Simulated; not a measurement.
# FeBiO3: the cost of one run

Computed with an electronic-structure code (DFT PBE, scalar-relativistic, plane waves, PAW, unless a step's input says otherwise).

2 further runs of the same task are left out: 2 set aside as unsound or not needed.

## Step 1: The system as given

It takes space group Pm-3m (No. 221, cubic). Conventional cell: a = 3.855 Å, b = 3.855 Å, c = 3.855 Å, α = 90.00°, β = 90.00°, γ = 90.00°. Fe (site symmetry m-3m) has 6 O at 1.93 Å as nearest neighbours. Bi (site symmetry m-3m) is surrounded by 12 O at 2.73 Å. O (site symmetry 4/mmm) is surrounded by 2 Fe at 1.93 Å and 4 Bi at 2.73 Å.

Coordinates:

```xyz
5
Lattice="2.7261 1.5739 2.2258 -2.7261 1.5739 2.2258 0.0000 -3.1478 2.2258" Properties=species:S:1:pos:R:3 pbc="T T T"
Fe    0.0000    0.0000    3.3388
Bi    0.0000    0.0000    0.0000
O    -1.3630   -0.7869    2.2258
O     1.3630   -0.7869    2.2258
O     0.0000    1.5739    2.2258
```

It is the result of an earlier relaxation at this level (volume 11.46 Å³/atom; gap on the mesh: none (metal), site moments up to 2.4 μB).

## Step 2: Bulk reference on the slab's mesh

input.yaml reads:

```yaml
crystal:
  lattice:
    - [3.8552417327, 0.0, 0.0]
    - [3.65955e-05, 3.8552417325, 0.0]
    - [-3.65955e-05, -3.65951e-05, 3.8552417324]
  atoms:
    - { symbol: Fe, position: [0.5, 0.5, 0.5], spin: 2.69 }
    - { symbol: Bi, position: [0.0, 0.0, 0.0] }
    - { symbol: O, position: [0.5, 0.5, 0.0] }
    - { symbol: O, position: [0.0, 0.5, 0.5] }
    - { symbol: O, position: [0.5, 0.0, 0.5] }
basis:
  ecutwfc: 420
kpoints:
  mp_grid: { grid: [9, 9, 9] }
hamiltonian:
  xc: pbe
scf:
  occupations: { method: gaussian, width: 0.1 }
output:
  forces: true
  stress: true
  eigenvalues: true
  populations: true
magnetization:
  spin_polarized: true
```

What time and memory should one allow on 1 thread of an x86-64 CPU, shared host?

About 15 s, with a peak of 0.54 GiB.
